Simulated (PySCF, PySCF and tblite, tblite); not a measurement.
# C₅H₁₀O₂: a scan of ring puckering, part 3 of 4

PySCF and tblite. Atoms count from 0. Earlier steps stand in the parts before.

### Step 15. Shieldings, coordinate held at 28.6: PBE0/pcSseg-1 in chloroform

Job settings and geometry (Å):

```
{"job": {"kind": "nmr", "xc": "PBE0", "basis": "pcSseg-1", "solvent": "chloroform", "every": 1, "pop": false}, "charge": 0, "multiplicity": 1}
C      2.480544     0.024531     0.000892
O      1.494977    -0.447900     0.885324
C      0.327278    -0.932010     0.268551
C     -0.522581     0.149660    -0.388494
C     -1.978779    -0.268994    -0.605064
O     -2.261090     0.121585     0.739483
C     -1.204441     1.082690     0.646745
H      2.692942    -0.711195    -0.784361
H      3.376341     0.183113     0.598981
H      2.192184     0.971905    -0.467982
H      0.578639    -1.699206    -0.481977
H     -0.248754    -1.394811     1.073797
H     -0.006607     0.619514    -1.228331
H     -2.197002    -1.322528    -0.790730
H     -2.505147     0.364636    -1.325816
H     -0.695360     1.243756     1.596791
H     -1.552364     2.026358     0.217374
```

Output:

```text
coarse grid: 13808 points
cycle   1  E = -346.3405852836  dE =  9.507e-01  |g| = 7.089e-01  |ddm| = 3.475e+00
cycle   2  E = -346.2409384441  dE =  9.965e-02  |g| = 1.040e+00  |ddm| = 1.366e+00
cycle   3  E = -346.4314546975  dE = -1.905e-01  |g| = 7.240e-02  |ddm| = 8.858e-01
cycle   4  E = -346.4323138942  dE = -8.592e-04  |g| = 2.953e-02  |ddm| = 6.193e-02
cycle   5  E = -346.4325059383  dE = -1.920e-04  |g| = 7.378e-03  |ddm| = 2.734e-02
cycle   6  E = -346.4325156940  dE = -9.756e-06  |g| = 2.237e-03  |ddm| = 6.072e-03
final grid: 132176 points
cycle   7  E = -346.4982498553  dE = -3.435e-05  |g| = 1.439e-02  |ddm| = 3.162e-02
cycle   8  E = -346.4982052957  dE =  4.456e-05  |g| = 2.155e-02  |ddm| = 2.103e-02
cycle   9  E = -346.4982880057  dE = -8.271e-05  |g| = 1.328e-03  |ddm| = 1.299e-02
cycle  10  E = -346.4982883951  dE = -3.894e-07  |g| = 1.529e-04  |ddm| = 1.213e-03
cycle  11  E = -346.4982883993  dE = -4.230e-09  |g| = 6.119e-05  |ddm| = 1.803e-04
cycle  12  E = -346.4982883999  dE = -5.948e-10  |g| = 2.747e-05  |ddm| = 6.912e-05
converged SCF energy = -346.4982883999

GIAO shielding tensors (ppm)
atom      isotropic    diamagn.    paramagn.     s11        s22        s33       span
  0 C      128.168     245.336    -117.169     92.257    108.991    183.254     90.997
  1 O      323.223     395.780     -72.557    296.787    317.926    354.956     58.169
  2 C      111.937     244.572    -132.635     79.901     94.760    161.150     81.250
  3 C      145.625     245.383     -99.758    125.798    147.433    163.645     37.847
  4 C      112.776     251.248    -138.472     82.915     99.253    156.161     73.246
  5 O      302.108     400.365     -98.257    214.338    336.060    355.926    141.589
  6 C      110.629     250.497    -139.868     81.866     96.994    153.026     71.160
  7 H       28.673      29.021      -0.348     25.202     26.169     34.648      9.446
  8 H       27.859      28.054      -0.194     23.887     25.379     34.312     10.425
  9 H       28.145      30.492      -2.347     23.524     26.888     34.022     10.498
 10 H       27.933      30.905      -2.972     23.534     28.360     31.905      8.371
 11 H       27.058      30.306      -3.248     22.469     27.261     31.444      8.974
 12 H       28.909      32.187      -3.278     23.218     29.966     33.542     10.323
 13 H       28.015      30.334      -2.319     24.777     25.562     33.707      8.931
 14 H       26.839      30.098      -3.259     23.763     26.035     30.718      6.956
 15 H       27.607      30.957      -3.350     23.942     26.509     32.370      8.429
 16 H       26.931      30.599      -3.669     23.960     26.418     30.414      6.454
```

It took 30 s on 1 thread of Arm Neoverse N1, shared host; peak memory 0.86 GiB.

In short: HOMO -7.20 eV, LUMO 1.64 eV; dipole 3.43 D.

### Step 16. Couplings, coordinate held at -34.7: B3LYP/6-31G*+pcJ-1

Job settings and geometry (Å):

```
{"job": {"kind": "j", "xc": "B3LYP", "basis": {"default": "6-31G*", "H": "pcJ-1"}, "nuclei": ["H"], "every": 2, "pop": false}, "charge": 0, "multiplicity": 1}
C      2.504502     0.105416    -0.073582
O      1.570210    -0.468788     0.807061
C      0.411294    -0.977885     0.189546
C     -0.549930     0.093439    -0.313147
C     -2.020562    -0.248319    -0.557628
O     -2.322519     1.113135    -0.240349
C     -1.249834     1.061070     0.705006
H      2.767985    -0.590620    -0.879704
H      3.389510     0.319025     0.522659
H      2.137697     1.038115    -0.514411
H      0.684321    -1.643128    -0.645864
H     -0.079563    -1.574293     0.964092
H     -0.151239     0.667068    -1.145244
H     -2.433613    -0.938556     0.183897
H     -2.341976    -0.526028    -1.563646
H     -1.538329     0.564318     1.633420
H     -0.805531     2.037013     0.898141
```

Output:

```text
coarse grid: 13808 points
cycle   1  E = -346.8571139849  dE =  9.234e-01  |g| = 7.982e-01  |ddm| = 3.447e+00
cycle   2  E = -346.6613617053  dE =  1.958e-01  |g| = 1.295e+00  |ddm| = 1.921e+00
cycle   3  E = -346.9818122039  dE = -3.205e-01  |g| = 1.031e-01  |ddm| = 1.295e+00
cycle   4  E = -346.9837059009  dE = -1.894e-03  |g| = 4.822e-02  |ddm| = 1.251e-01
cycle   5  E = -346.9842477400  dE = -5.418e-04  |g| = 1.102e-02  |ddm| = 5.121e-02
cycle   6  E = -346.9842670406  dE = -1.930e-05  |g| = 5.001e-03  |ddm| = 1.170e-02
cycle   7  E = -346.9842717477  dE = -4.707e-06  |g| = 5.547e-04  |ddm| = 4.061e-03
final grid: 132176 points
cycle   8  E = -346.9287589346  dE = -4.274e-05  |g| = 7.990e-03  |ddm| = 2.375e-02
cycle   9  E = -346.9287485519  dE =  1.038e-05  |g| = 1.074e-02  |ddm| = 1.484e-02
cycle  10  E = -346.9287740490  dE = -2.550e-05  |g| = 1.463e-03  |ddm| = 8.612e-03
cycle  11  E = -346.9287744712  dE = -4.221e-07  |g| = 2.185e-04  |ddm| = 1.437e-03
cycle  12  E = -346.9287744796  dE = -8.403e-09  |g| = 6.725e-05  |ddm| = 2.212e-04
cycle  13  E = -346.9287744803  dE = -7.590e-10  |g| = 3.173e-05  |ddm| = 7.997e-05
cycle  14  E = -346.9287744805  dE = -1.959e-10  |g| = 5.924e-06  |ddm| = 3.023e-05
converged SCF energy = -346.9287744805

Indirect spin-spin couplings (Hz)
  i      j    bonds     total        FC       PSO       DSO        SD
  7 H    8 H    2    -12.560   -11.934     1.961    -2.588         -
  7 H    9 H    2     -8.275    -7.745     1.831    -2.360         -
  7 H   10 H    4      0.705     0.115    -1.244     1.833         -
  7 H   11 H    4     -0.785    -0.248     1.101    -1.639         -
  7 H   13 H    6     -0.233    -0.006     0.563    -0.791         -
  7 H   15 H    6     -0.282     0.036     0.761    -1.079         -
  7 H   16 H    6     -0.234    -0.001     0.543    -0.776         -
  8 H    9 H    2    -11.784   -11.203     1.938    -2.520         -
  8 H   10 H    4     -0.861    -0.285     1.175    -1.750         -
  8 H   11 H    4     -0.365     0.229     1.361    -1.956         -
  8 H   12 H    5     -0.308    -0.009     0.637    -0.936         -
  8 H   13 H    6     -0.165     0.141     0.720    -1.026         -
  8 H   14 H    6     -0.238     0.064     0.700    -1.002         -
  8 H   15 H    6     -0.190     0.040     0.519    -0.748         -
  9 H   10 H    4      0.339     0.554     0.474    -0.689         -
  9 H   11 H    4     -1.282    -0.612     1.355    -2.024         -
  9 H   12 H    5      0.684    -0.100    -1.857     2.640         -
  9 H   13 H    6     -0.176     0.089     0.642    -0.907         -
  9 H   15 H    6     -0.164     0.009     0.357    -0.530         -
  9 H   16 H    6      0.322     0.014    -0.764     1.071         -
 10 H   11 H    2    -12.554   -12.217     1.486    -1.824         -
 10 H   12 H    3      3.932     3.846     0.024     0.062         -
 10 H   13 H    4     -0.176    -0.116     0.244    -0.304         -
 10 H   15 H    4     -0.941    -0.524     0.967    -1.384         -
 10 H   16 H    4     -0.579    -0.087     1.110    -1.601         -
 11 H   12 H    3     11.442    12.316     1.702    -2.576         -
 11 H   13 H    4      0.372    -0.225    -1.220     1.817         -
 11 H   14 H    4     -0.360    -0.112     0.610    -0.859         -
 11 H   15 H    4      0.303    -0.199    -1.064     1.566         -
 11 H   16 H    4     -0.466    -0.126     0.745    -1.085         -
 12 H   13 H    3      7.722     8.643     1.852    -2.774         -
 12 H   14 H    3      5.709     5.645     0.117    -0.054         -
 12 H   15 H    3      6.192     7.077     1.795    -2.680         -
 12 H   16 H    3      4.732     4.638     0.040     0.054         -
 13 H   14 H    2     -3.868    -3.383     1.767    -2.252         -
 13 H   15 H    4      0.250    -0.281    -1.132     1.664         -
 13 H   16 H    4     -1.147    -0.325     1.551    -2.372         -
 14 H   15 H    4     -1.262    -0.445     1.561    -2.379         -
 14 H   16 H    4      6.288     7.052     1.671    -2.435         -
 15 H   16 H    2     -3.319    -2.818     1.761    -2.262         -
```

It took 44 s on 1 thread of Arm Neoverse N1, shared host; peak memory 0.9 GiB.

In short: HOMO -6.54 eV, LUMO 1.21 eV; dipole 1.61 D.

### Step 17. Couplings, coordinate held at -7.7: B3LYP/6-31G*+pcJ-1

Job settings and geometry (Å):

```
{"job": {"kind": "j", "xc": "B3LYP", "basis": {"default": "6-31G*", "H": "pcJ-1"}, "nuclei": ["H"], "every": 2, "pop": false}, "charge": 0, "multiplicity": 1}
C      2.483323     0.074000    -0.040026
O      1.521094    -0.442101     0.846271
C      0.358129    -0.944217     0.233696
C     -0.565463     0.134692    -0.326800
C     -2.015122    -0.279554    -0.610216
O     -2.513058     0.764249     0.226832
C     -1.200248     1.093093     0.690079
H      2.719049    -0.647460    -0.832245
H      3.374889     0.259515     0.556121
H      2.159619     1.014219    -0.499461
H      0.621716    -1.649330    -0.571595
H     -0.159347    -1.493145     1.025474
H     -0.098248     0.648533    -1.167042
H     -2.285712    -1.268636    -0.225838
H     -2.364341    -0.179315    -1.640827
H     -1.049532     0.799411     1.732736
H     -0.979931     2.156235     0.571583
```

Output:

```text
coarse grid: 13808 points
cycle   1  E = -346.8694303700  dE =  9.033e-01  |g| = 8.023e-01  |ddm| = 3.452e+00
cycle   2  E = -346.6794783503  dE =  1.900e-01  |g| = 1.286e+00  |ddm| = 1.869e+00
cycle   3  E = -346.9952881006  dE = -3.158e-01  |g| = 9.788e-02  |ddm| = 1.233e+00
cycle   4  E = -346.9970060474  dE = -1.718e-03  |g| = 4.466e-02  |ddm| = 1.162e-01
cycle   5  E = -346.9974930270  dE = -4.870e-04  |g| = 8.194e-03  |ddm| = 4.661e-02
cycle   6  E = -346.9975058266  dE = -1.280e-05  |g| = 2.858e-03  |ddm| = 8.302e-03
cycle   7  E = -346.9975074278  dE = -1.601e-06  |g| = 4.652e-04  |ddm| = 2.283e-03
final grid: 132176 points
cycle   8  E = -346.9422649249  dE = -4.388e-05  |g| = 7.973e-03  |ddm| = 2.591e-02
cycle   9  E = -346.9422550317  dE =  9.893e-06  |g| = 1.062e-02  |ddm| = 1.439e-02
cycle  10  E = -346.9422799320  dE = -2.490e-05  |g| = 1.409e-03  |ddm| = 8.247e-03
cycle  11  E = -346.9422803249  dE = -3.929e-07  |g| = 1.965e-04  |ddm| = 1.351e-03
cycle  12  E = -346.9422803321  dE = -7.194e-09  |g| = 4.729e-05  |ddm| = 1.884e-04
cycle  13  E = -346.9422803324  dE = -3.536e-10  |g| = 2.542e-05  |ddm| = 6.048e-05
converged SCF energy = -346.9422803324

Indirect spin-spin couplings (Hz)
  i      j    bonds     total        FC       PSO       DSO        SD
  7 H    8 H    2    -12.639   -12.014     1.957    -2.583         -
  7 H    9 H    2     -8.362    -7.831     1.828    -2.358         -
  7 H   10 H    4      0.692     0.093    -1.269     1.868         -
  7 H   11 H    4     -0.809    -0.270     1.099    -1.638         -
  7 H   12 H    5      0.162    -0.022    -0.398     0.582         -
  7 H   13 H    6     -0.167    -0.007     0.412    -0.572         -
  7 H   15 H    6     -0.295     0.016     0.745    -1.057         -
  7 H   16 H    6     -0.232    -0.000     0.554    -0.786         -
  8 H    9 H    2    -11.766   -11.185     1.939    -2.520         -
  8 H   10 H    4     -0.858    -0.291     1.153    -1.720         -
  8 H   11 H    4     -0.437     0.153     1.350    -1.940         -
  8 H   12 H    5     -0.347    -0.032     0.666    -0.980         -
  9 H   10 H    4      0.240     0.474     0.509    -0.743         -
  9 H   11 H    4     -1.248    -0.582     1.352    -2.018         -
  9 H   12 H    5      0.566    -0.210    -1.848     2.623         -
  9 H   13 H    6     -0.151     0.098     0.615    -0.864         -
  9 H   16 H    6      0.285     0.017    -0.652     0.920         -
 10 H   11 H    2    -12.121   -11.789     1.459    -1.790         -
 10 H   12 H    3      4.881     4.779     0.004     0.098         -
 10 H   14 H    4     -0.307    -0.226     0.223    -0.304         -
 10 H   15 H    4     -0.707    -0.238     1.035    -1.503         -
 10 H   16 H    4      0.275     0.775     1.163    -1.662         -
 11 H   12 H    3     11.727    12.598     1.730    -2.602         -
 11 H   13 H    4      0.316    -0.321    -1.270     1.907         -
 11 H   14 H    4     -0.526    -0.133     0.915    -1.308         -
 11 H   15 H    4      0.232    -0.311    -1.145     1.688         -
 11 H   16 H    4     -0.611    -0.156     0.993    -1.448         -
 12 H   13 H    3      6.557     7.303     1.574    -2.320         -
 12 H   14 H    3      8.999     8.800    -0.126     0.326         -
 12 H   15 H    3      6.381     7.120     1.554    -2.293         -
 12 H   16 H    3      8.421     8.211    -0.152     0.363         -
 13 H   14 H    2     -6.324    -5.870     1.751    -2.205         -
 13 H   15 H    4     -1.151    -0.914     0.382    -0.619         -
 13 H   16 H    4     -0.924    -0.032     1.697    -2.588         -
 14 H   15 H    4     -0.930    -0.043     1.694    -2.581         -
 14 H   16 H    4     -0.830    -0.298     1.032    -1.564         -
 15 H   16 H    2     -6.683    -6.258     1.683    -2.108         -
```

It took 43 s on 1 thread of Arm Neoverse N1, shared host; peak memory 0.9 GiB.

In short: HOMO -6.65 eV, LUMO 1.10 eV; dipole 2.34 D.

### Step 18. Couplings, coordinate held at 22.2: B3LYP/6-31G*+pcJ-1

Job settings and geometry (Å):

```
{"job": {"kind": "j", "xc": "B3LYP", "basis": {"default": "6-31G*", "H": "pcJ-1"}, "nuclei": ["H"], "every": 2, "pop": false}, "charge": 0, "multiplicity": 1}
C      2.478965     0.031427    -0.004698
O      1.493017    -0.439321     0.880098
C      0.327235    -0.926933     0.262929
C     -0.535763     0.156771    -0.377295
C     -1.986220    -0.280210    -0.604935
O     -2.337608     0.226941     0.683067
C     -1.193531     1.086808     0.659236
H      2.688621    -0.703907    -0.790840
H      3.375624     0.186272     0.592535
H      2.194802     0.980433    -0.472485
H      0.581169    -1.683779    -0.497382
H     -0.239604    -1.404709     1.066117
H     -0.027176     0.631169    -1.217673
H     -2.189721    -1.348525    -0.704362
H     -2.487391     0.276366    -1.403914
H     -0.709354     1.170568     1.632331
H     -1.443499     2.076027     0.264110
```

Output:

```text
coarse grid: 13808 points
cycle   1  E = -346.8672014407  dE =  9.238e-01  |g| = 8.019e-01  |ddm| = 3.447e+00
cycle   2  E = -346.6567799866  dE =  2.104e-01  |g| = 1.320e+00  |ddm| = 1.984e+00
cycle   3  E = -346.9934601615  dE = -3.367e-01  |g| = 9.924e-02  |ddm| = 1.357e+00
cycle   4  E = -346.9951274994  dE = -1.667e-03  |g| = 4.889e-02  |ddm| = 1.149e-01
cycle   5  E = -346.9956852013  dE = -5.577e-04  |g| = 9.805e-03  |ddm| = 4.825e-02
cycle   6  E = -346.9957005550  dE = -1.535e-05  |g| = 4.405e-03  |ddm| = 9.816e-03
cycle   7  E = -346.9957042459  dE = -3.691e-06  |g| = 4.238e-04  |ddm| = 3.531e-03
final grid: 132176 points
cycle   8  E = -346.9401681946  dE = -4.486e-05  |g| = 7.842e-03  |ddm| = 2.683e-02
cycle   9  E = -346.9401583975  dE =  9.797e-06  |g| = 1.047e-02  |ddm| = 1.424e-02
cycle  10  E = -346.9401827519  dE = -2.435e-05  |g| = 1.357e-03  |ddm| = 8.212e-03
cycle  11  E = -346.9401831140  dE = -3.621e-07  |g| = 2.210e-04  |ddm| = 1.360e-03
cycle  12  E = -346.9401831231  dE = -9.129e-09  |g| = 5.401e-05  |ddm| = 2.222e-04
cycle  13  E = -346.9401831236  dE = -4.655e-10  |g| = 2.781e-05  |ddm| = 6.906e-05
converged SCF energy = -346.9401831236

Indirect spin-spin couplings (Hz)
  i      j    bonds     total        FC       PSO       DSO        SD
  7 H    8 H    2    -12.649   -12.027     1.952    -2.574         -
  7 H    9 H    2     -8.500    -7.973     1.820    -2.347         -
  7 H   10 H    4      0.694     0.094    -1.272     1.872         -
  7 H   11 H    4     -0.842    -0.299     1.112    -1.655         -
  7 H   12 H    5      0.192    -0.021    -0.455     0.669         -
  7 H   14 H    6     -0.171    -0.000     0.434    -0.605         -
  7 H   15 H    6     -0.324    -0.020     0.705    -1.009         -
  7 H   16 H    6     -0.271    -0.014     0.627    -0.885         -
  8 H    9 H    2    -11.694   -11.118     1.937    -2.514         -
  8 H   10 H    4     -0.838    -0.284     1.129    -1.682         -
  8 H   11 H    4     -0.454     0.128     1.337    -1.919         -
  8 H   12 H    5     -0.328    -0.005     0.689    -1.012         -
  8 H   13 H    6     -0.237     0.075     0.728    -1.041         -
  8 H   14 H    6     -0.174     0.134     0.727    -1.035         -
  8 H   16 H    6     -0.249    -0.017     0.529    -0.761         -
  9 H   10 H    4      0.225     0.489     0.572    -0.836         -
  9 H   11 H    4     -1.212    -0.560     1.323    -1.975         -
  9 H   12 H    5      0.643    -0.129    -1.822     2.594         -
  9 H   13 H    6     -0.174     0.055     0.561    -0.790         -
 10 H   11 H    2    -12.114   -11.804     1.416    -1.726         -
 10 H   12 H    3      4.586     4.514     0.059     0.013         -
 10 H   14 H    4     -0.660    -0.363     0.693    -0.990         -
 10 H   15 H    4     -0.849    -0.329     1.126    -1.646         -
 10 H   16 H    4      0.708     1.236     1.250    -1.778         -
 11 H   12 H    3     12.350    13.234     1.725    -2.610         -
 11 H   13 H    4      0.207    -0.213    -0.802     1.222         -
 11 H   14 H    4     -0.895    -0.365     1.167    -1.697         -
 11 H   16 H    4     -0.867    -0.308     1.188    -1.747         -
 12 H   13 H    3      0.959     1.491     1.198    -1.730         -
 12 H   14 H    3      5.544     5.390    -0.027     0.181         -
 12 H   15 H    3      0.881     1.406     1.163    -1.688         -
 12 H   16 H    3      4.720     4.565    -0.033     0.189         -
 13 H   14 H    2     -5.705    -5.227     1.770    -2.248         -
 13 H   15 H    4      2.343     3.029     1.430    -2.116         -
 13 H   16 H    4     -1.638    -0.772     1.640    -2.506         -
 14 H   15 H    4     -1.621    -0.764     1.627    -2.484         -
 15 H   16 H    2     -5.079    -4.612     1.730    -2.196         -
```

It took 43 s on 1 thread of Arm Neoverse N1, shared host; peak memory 0.9 GiB.

In short: HOMO -6.69 eV, LUMO 1.22 eV; dipole 2.58 D.

(Part 3 of 4 ends here.)
